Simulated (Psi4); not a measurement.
# SCAN/def2-SVP run of CH5GaO (SMILES C[O][GaH2])

Aim: the vertical ionisation energy of CH5GaO at SCAN/def2-SVP, from 2 runs. 

Program for the calculation: Psi4 1.11.

4 further runs of the same task are left out: 4 set aside as unsound or not needed. Runs told in other sessions of the task aren't counted.

## Step 1: The structure to begin with

CH5GaO has 8 atoms, charge 0, and is taken as a singlet. SMILES: `C[O][GaH2]`. Geometry: relaxed at PBE0-D4/def2-TZVP.

Bond lengths: C1–O2 1.402 Å, O2–Ga3 1.782 Å, C1–H4 1.096 Å, C1–H5 1.099 Å, C1–H6 1.096 Å, Ga3–H7 1.565 Å, Ga3–H8 1.555 Å. Angles: C1–O2–Ga3 123.8°, O2–C1–H4 110.0°, O2–C1–H5 113.2°, O2–C1–H6 110.0°, O2–Ga3–H7 115.8°, O2–Ga3–H8 113.9°, H4–C1–H5 107.8°, H4–C1–H6 107.8°, H5–C1–H6 107.8°, H7–Ga3–H8 130.3°.

## Step 2: The energy at SCAN/def2-SVP

calc.py

```python
import psi4

psi4.set_memory(1600000000)
psi4.set_num_threads(1)
psi4.core.set_output_file('run.log', False)

mol = psi4.geometry("""
C     -1.16558307     1.83794763    -0.79916518
O     -1.33282384    -0.51684010     0.40345653
Ga     1.32885541    -2.46042341     1.09471834
H     -2.26804929     1.81791653    -2.55226410
H      0.78272456     2.37387396    -1.27858870
H     -1.94755174     3.31495757     0.42386557
H      3.95689753    -1.38479130     0.27004186
H      0.64571942    -4.98264087     2.43793567
units au
symmetry c1
""")

psi4.set_options({
    'basis': 'def2-SVP',
    'puream': True,
    'scf_type': 'pk',
    'dft_radial_points': 50,
    'dft_spherical_points': 194,
})

result, w = psi4.energy('scan', molecule=mol, return_wfn=True)
print(f'total energy {result:.8f} hartree = {result * 27.211386:.5f} eV')
for k, v in sorted(psi4.core.scalar_variables().items()):
    print(f'{k:45s} {v:18.10f}')
```

Launch:

```console
python calc.py
```

run.log:

```text
[...]
  Running in c1 symmetry.
[...]
  Nuclear repulsion =  184.254938847410500
[...]
  Multiplicity = 1
[...]
  Nalpha       = 25
  Nbeta        = 25
[...]
    Number of basis functions: 85
[...]
   @RKS iter   1: -2039.11626340425005   -1.60376e+00   2.98882e-02 ADIIS/DIIS
[...]
   @RKS iter  11: -2040.95494845466942   -6.33713e-09   2.60524e-07 DIIS
[...]
    Orbital Energies [Eh]
    ---------------------
    Doubly Occupied:
       1A   -371.877590     2A    -45.886348     3A    -40.603698
       4A    -40.599460     5A    -40.599213     6A    -18.964705
       7A    -10.101177     8A     -5.436677     9A     -3.710944
      10A     -3.700939    11A     -3.698986    12A     -0.940668
      13A     -0.760013    14A     -0.756662    15A     -0.755030
      16A     -0.753912    17A     -0.750842    18A     -0.617172
      19A     -0.455261    20A     -0.403195    21A     -0.398897
      22A     -0.363646    23A     -0.289137    24A     -0.250002
      25A     -0.243276
[...]
  @RKS Final Energy: -2040.95494845466942
   => Energetics <=
    Nuclear Repulsion Energy =            184.2549388474105001
    One-Electron Energy =               -3208.1522472100878076
    Two-Electron Energy =                1073.9559534417958275
    DFT Exchange-Correlation Energy =     -91.0135935337877697
    Empirical Dispersion Energy =           0.0000000000000000
    VV10 Nonlocal Energy =                  0.0000000000000000
    Total Energy =                      -2040.9549484546694202
[...]
 Multipole Moments:
 ------------------------------------------------------------------------------------
     Multipole            Electronic (a.u.)      Nuclear  (a.u.)        Total (a.u.)
 ------------------------------------------------------------------------------------
 L = 1.  Multiply by 2.5417464519 to convert [e a0] to [Debye]
 Dipole X            :          3.8356290           -3.4724079            0.3632211
 Dipole Y            :         -7.3929157            7.5976662            0.2047505
 Dipole Z            :          3.3062230           -3.4483382           -0.1421152
 Magnitude           :                                                    0.4405100
[...]
```

Standard output:

```text
total energy -2040.95494845 hartree = -55537.21291 eV
CURRENT ENERGY                                  -2040.9549484547
CURRENT REFERENCE ENERGY                        -2040.9549484547
DD SOLVATION ENERGY                                 0.0000000000
DFT FUNCTIONAL TOTAL ENERGY                     -2040.9549484547
DFT TOTAL ENERGY                                -2040.9549484547
DFT VV10 ENERGY                                     0.0000000000
DFT XC ENERGY                                     -91.0135935338
GRID ELECTRONS ALPHA                               24.9999216284
GRID ELECTRONS BETA                                24.9999216284
GRID ELECTRONS TOTAL                               49.9998432567
NUCLEAR REPULSION ENERGY                          184.2549388474
ONE-ELECTRON ENERGY                             -3208.1522472101
PCM POLARIZATION ENERGY                             0.0000000000
PE ENERGY                                           0.0000000000
SCF ITERATION ENERGY                            -2040.9549484547
SCF ITERATIONS                                     11.0000000000
SCF TOTAL ENERGY                                -2040.9549484547
TWO-ELECTRON ENERGY                              1073.9559534418
XC GRID RADIAL POINTS                              50.0000000000
XC GRID SPHERICAL POINTS                          194.0000000000
XC GRID TOTAL POINTS                            75384.0000000000
```

It took 7.8 s on 1 thread of Intel Xeon 6975P-C (Granite Rapids), shared host; peak memory 0.69 GiB.

## Step 3: The doublet cation

run.py

```python
import psi4

psi4.set_memory('1600 MB')
psi4.set_num_threads(1)
psi4.set_output_file('run.log', False)

geom = psi4.geometry("""
1 2
C     -1.16558307     1.83794763    -0.79916518
O     -1.33282384    -0.51684010     0.40345653
Ga     1.32885541    -2.46042341     1.09471834
H     -2.26804929     1.81791653    -2.55226410
H      0.78272456     2.37387396    -1.27858870
H     -1.94755174     3.31495757     0.42386557
H      3.95689753    -1.38479130     0.27004186
H      0.64571942    -4.98264087     2.43793567
units au
symmetry c1
""")

psi4.set_options({
    'basis': 'def2-SVP',
    'reference': 'uks',
    'puream': True,
    'scf_type': 'pk',
    'dft_radial_points': 50,
    'dft_spherical_points': 194,
    'maxiter': 100,
})

energy_value = psi4.energy("scan")
print(f'total energy {energy_value:.8f} hartree = {energy_value * 27.211386:.5f} eV')
for k, v in sorted(psi4.core.scalar_variables().items()):
    print(f'{k:45s} {v:18.10f}')
```

Launch:

```console
python run.py
```

run.log:

```text
[...]
  Running in c1 symmetry.
[...]
  Nuclear repulsion =  184.254938847410500
[...]
  Multiplicity = 2
[...]
  Nalpha       = 25
  Nbeta        = 24
[...]
    Number of basis functions: 85
[...]
   @UKS iter   1: -2038.84907867430115   -1.33658e+00   2.96543e-02 DIIS/ADIIS
[...]
   @UKS iter  40: -2040.58872769294453   -2.09798e-08   4.05180e-07 DIIS
[...]
   @S^2 Observed:                7.582997725E-01
[...]
    Orbital Energies [Eh]
    ---------------------
    Alpha Occupied:
       1A   -372.124071     2A    -46.132599     3A    -40.849806
       4A    -40.846307     5A    -40.845034     6A    -19.302777
       7A    -10.352533     8A     -5.682971     9A     -3.956707
      10A     -3.949315    11A     -3.943422    12A     -1.266797
      13A     -1.007986    14A     -1.004388    15A     -1.000566
      16A     -0.999426    17A     -0.998027    18A     -0.882518
      19A     -0.728552    20A     -0.698600    21A     -0.669278
      22A     -0.601832    23A     -0.565586    24A     -0.534669
      25A     -0.507591
    Alpha Virtual:
[...]
  @UKS Final Energy: -2040.58872769294453
   => Energetics <=
    Nuclear Repulsion Energy =            184.2549388474105001
    One-Electron Energy =               -3195.3135342663308620
    Two-Electron Energy =                1061.1585140160964329
    DFT Exchange-Correlation Energy =     -90.6886462901204879
    Empirical Dispersion Energy =           0.0000000000000000
    VV10 Nonlocal Energy =                  0.0000000000000000
    Total Energy =                      -2040.5887276929445306
  UHF NO Occupations:
  HONO-2 :   23  A 1.9994808
  HONO-1 :   24  A 1.9971920
[...]
 Multipole Moments:
 ------------------------------------------------------------------------------------
     Multipole            Electronic (a.u.)      Nuclear  (a.u.)        Total (a.u.)
 ------------------------------------------------------------------------------------
 L = 1.  Multiply by 2.5417464519 to convert [e a0] to [Debye]
 Dipole X            :          3.2750761           -3.4724079           -0.1973319
 Dipole Y            :         -6.4352140            7.5976662            1.1624523
 Dipole Z            :          2.7773021           -3.4483382           -0.6710362
 Magnitude           :                                                    1.3566594
[...]
```

Standard output:

```text
total energy -2040.58872769 hartree = -55527.24754 eV
CURRENT ENERGY                                  -2040.5887276929
CURRENT REFERENCE ENERGY                        -2040.5887276929
DD SOLVATION ENERGY                                 0.0000000000
DFT FUNCTIONAL TOTAL ENERGY                     -2040.5887276929
DFT TOTAL ENERGY                                -2040.5887276929
DFT VV10 ENERGY                                     0.0000000000
DFT XC ENERGY                                     -90.6886462901
GRID ELECTRONS ALPHA                               24.9999222013
GRID ELECTRONS BETA                                23.9999253814
GRID ELECTRONS TOTAL                               48.9998475827
NUCLEAR REPULSION ENERGY                          184.2549388474
ONE-ELECTRON ENERGY                             -3195.3135342663
PCM POLARIZATION ENERGY                             0.0000000000
PE ENERGY                                           0.0000000000
SCF ITERATION ENERGY                            -2040.5887276929
SCF ITERATIONS                                     40.0000000000
SCF TOTAL ENERGY                                -2040.5887276929
TWO-ELECTRON ENERGY                              1061.1585140161
XC GRID RADIAL POINTS                              50.0000000000
XC GRID SPHERICAL POINTS                          194.0000000000
XC GRID TOTAL POINTS                            75384.0000000000
```

Wall time 21 s (1 thread of Intel Xeon 6975P-C (Granite Rapids), shared host); peak memory 0.69 GiB.

## Step 4: Outcome

At SCAN/def2-SVP:

| quantity | value |
| --- | --- |
| singlet CH5GaO: total energy | -2040.95495 Eh |
| singlet CH5GaO: dipole moment | 1.12 D |
| singlet CH5GaO: HOMO energy | -6.62 eV |
| singlet CH5GaO: LUMO energy | -1.64 eV |
| singlet CH5GaO: HOMO–LUMO gap | 4.98 eV |
| doublet cation: total energy | -2040.58873 Eh |
| doublet cation: HOMO energy (highest over α and β) | -13.48 eV |
| doublet cation: LUMO energy (lowest over α and β) | -13.10 eV |
| doublet cation: ⟨S²⟩ | 0.758 |
| vertical ionisation energy (to the doublet cation) | 9.965 eV |

**Reading.** Removing an electron at fixed nuclei costs 9.97 eV (230 kcal/mol). The negative HOMO energy of the first species, 6.62 eV, lies 3.35 eV below that difference.
